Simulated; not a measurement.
# SrMnO3: the cost of one run

Program: an electronic-structure code. Level of theory: DFT r²SCAN, scalar-relativistic, plane waves, PAW. These are calculated values, not measurements.

## 1. Starting point

The structure is hexagonal, space group P6_3/mmc (No. 194). Conventional cell: a = 5.449 Å, b = 5.449 Å, c = 9.085 Å, α = 90.00°, β = 90.00°, γ = 120.00°. Around Sr (site symmetry -3m) lie 12 O at 2.72 to 2.84 Å. Around Sr (site symmetry -6m2) lie 12 O at 2.73 to 2.76 Å. Around Mn (site symmetry 3m) lie 6 O at 1.88 to 1.90 Å. O (site symmetry mm2) has 2 Mn at 1.90 Å and 4 Sr at 2.73 to 2.84 Å as nearest neighbours. Around O (site symmetry 2/m) lie 2 Mn at 1.88 Å and 4 Sr at 2.72 to 2.76 Å.

Coordinates:

```xyz
20
Lattice="5.4490 0.0000 0.0000 -2.7245 4.7189 0.0000 0.0000 0.0000 9.0852" Properties=species:S:1:pos:R:3 pbc="T T T"
Sr    0.0000    0.0000    0.0000
Sr    0.0000    0.0000    4.5426
Sr    0.0000    3.1460    2.2713
Sr    2.7245    1.5730    6.8139
Mn    0.0000    3.1460    5.5723
Mn    2.7245    1.5730    1.0297
Mn    0.0000    3.1460    8.0555
Mn    2.7245    1.5730    3.5129
O     2.7245    3.0071    2.2713
O    -1.2420    3.8630    6.8139
O     1.4825    0.8559    2.2713
O     0.0000    1.7119    6.8139
O     3.9664    0.8559    2.2713
O     1.2420    3.8630    6.8139
O     2.7245    0.0000    0.0000
O     1.3622    2.3595    4.5426
O    -1.3622    2.3595    0.0000
O     2.7245    0.0000    4.5426
O     1.3622    2.3595    0.0000
O    -1.3622    2.3595    4.5426
```

An earlier run at r²SCAN left this cell at 11.681 Å³/atom and 0.01 GPa (6×6×4 mesh).

## 2. Antiferromagnetic, in the cell as typed

input.yaml reads:

```yaml
crystal:
  lattice:
    - [5.448969638, 0.0, 0.0]
    - [-2.724484819, 4.718946131, 0.0]
    - [0.0, 0.0, 9.0851991682]
  atoms:
    - { symbol: Sr, position: [0.0, 0.0, 0.0] }
    - { symbol: Sr, position: [0.0, 0.0, 0.5] }
    - { symbol: Sr, position: [0.3333333333, 0.6666666667, 0.25] }
    - { symbol: Sr, position: [0.6666666667, 0.3333333333, 0.75] }
    - { symbol: Mn, position: [0.3333333333, 0.6666666667, 0.6133386914], spin: 3.0 }
    - { symbol: Mn, position: [0.6666666667, 0.3333333333, 0.1133386914], spin: 3.0 }
    - { symbol: Mn, position: [0.3333333333, 0.6666666667, 0.8866613086], spin: -3.0 }
    - { symbol: Mn, position: [0.6666666667, 0.3333333333, 0.3866613086], spin: -3.0 }
    - { symbol: O, position: [0.8186168982, 0.6372337964, 0.25] }
    - { symbol: O, position: [0.1813831018, 0.8186168982, 0.75] }
    - { symbol: O, position: [0.3627662036, 0.1813831018, 0.25] }
    - { symbol: O, position: [0.1813831018, 0.3627662036, 0.75] }
    - { symbol: O, position: [0.8186168982, 0.1813831018, 0.25] }
    - { symbol: O, position: [0.6372337964, 0.8186168982, 0.75] }
    - { symbol: O, position: [0.5, 0.0, 0.0] }
    - { symbol: O, position: [0.5, 0.5, 0.5] }
    - { symbol: O, position: [0.0, 0.5, 0.0] }
    - { symbol: O, position: [0.5, 0.0, 0.5] }
    - { symbol: O, position: [0.5, 0.5, 0.0] }
    - { symbol: O, position: [0.0, 0.5, 0.5] }
basis:
  ecutwfc: 500
  ecutrho_ratio: 4
kpoints:
  mp_grid: { grid: [6, 6, 4] }
hamiltonian:
  xc: r2scan
scf:
  occupations: { method: gaussian, width: 0.05 }
  lower_state_search: "off"
output:
  forces: true
  stress: true
  eigenvalues: true
  populations: true
magnetization:
  spin_polarized: true
```

On the command line:

```console
dft run input.yaml --threads 8 --pin off --max-ram 22528MiB --backend cpu --events-out ev --progress --plain --runs-dir out
```

Q: Estimate wall time and peak memory on 8 threads of Intel Xeon 6975P-C (Granite Rapids), shared host.

About 24 s, with a peak of 2.5 GiB.
